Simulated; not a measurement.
**LaSi2Ru3: response properties**

Computed with an electronic-structure code (DFT PBE, scalar-relativistic, plane waves, PAW, unless a step's input says otherwise).

## (1) Starting point

It takes space group P6/mmm (No. 191, hexagonal). The conventional cell has a = 5.799 Å, b = 5.799 Å, c = 3.492 Å, α = 90.00°, β = 90.00°, γ = 120.00°. Around La (site symmetry 6/mmm) lie 6 Si at 3.35 Å and 12 Ru at 3.38 Å and 2 La at 3.49 Å. Si (site symmetry -6m2) is surrounded by 6 Ru at 2.42 Å and 3 La at 3.35 Å. Ru (site symmetry mmm) has 4 Si at 2.42 Å as nearest neighbours.

Coordinates:

```cif
data_structure
_symmetry_space_group_name_H-M 'P 1'
_symmetry_Int_Tables_number 1
_cell_length_a 5.7993
_cell_length_b 5.7993
_cell_length_c 3.4923
_cell_angle_alpha 90.000
_cell_angle_beta 90.000
_cell_angle_gamma 120.000
_cell_volume 101.71
loop_
_atom_site_label
_atom_site_type_symbol
_atom_site_fract_x
_atom_site_fract_y
_atom_site_fract_z
_atom_site_occupancy
La1 La 0.00000 0.00000 0.00000 1
Si1 Si 0.33333 0.66667 0.00000 1
Si2 Si 0.66667 0.33333 0.00000 1
Ru1 Ru 0.00000 0.50000 0.50000 1
Ru2 Ru 0.50000 0.50000 0.50000 1
Ru3 Ru 0.50000 0.00000 0.50000 1
```

Source of the structure: the Materials Project (structure only). Such an entry need not be the stable form.

(A quick probe on a coarse mesh, which set the mesh and smearing, is not shown.)

## (3) Relaxing cell and atoms

The input, input.yaml:

```yaml
crystal:
  lattice:
    - [5.7992682549, 0.0, 0.0]
    - [-2.8996341274, 5.0223136321, 0.0]
    - [0.0, 0.0, 3.49226]
  atoms:
    - { symbol: La, position: [0.0, 0.0, 0.0] }
    - { symbol: Si, position: [0.33333333, 0.66666667, 0.0] }
    - { symbol: Si, position: [0.66666667, 0.33333333, 0.0] }
    - { symbol: Ru, position: [0.0, 0.5, 0.5] }
    - { symbol: Ru, position: [0.5, 0.5, 0.5] }
    - { symbol: Ru, position: [0.5, 0.0, 0.5] }
basis:
  ecutwfc: 240.0
kpoints:
  mp_grid: { grid: [9, 9, 10] }
hamiltonian:
  xc: pbe
scf:
  occupations: { method: gaussian, width: 0.1 }
output:
  forces: true
  stress: true
  eigenvalues: true
  write_density: true
  write_potential: true
  elf: true
  volumetric_format: npy
relax:
  adjacent_minimum: "off"
  f_tol: 0.005
  max_steps: 80
  cell: { stress_tol: 0.05 }
```

The run is started by

```
> dft run input.yaml --threads 1 --pin off --max-ram 2560MiB --backend cpu --events-out ev --progress --plain --runs-dir out
```

Q: Estimate wall time and peak memory on 1 thread of Intel Xeon Platinum 8488C (Sapphire Rapids), shared host.

About 8.6 min, with a peak of 0.52 GiB.
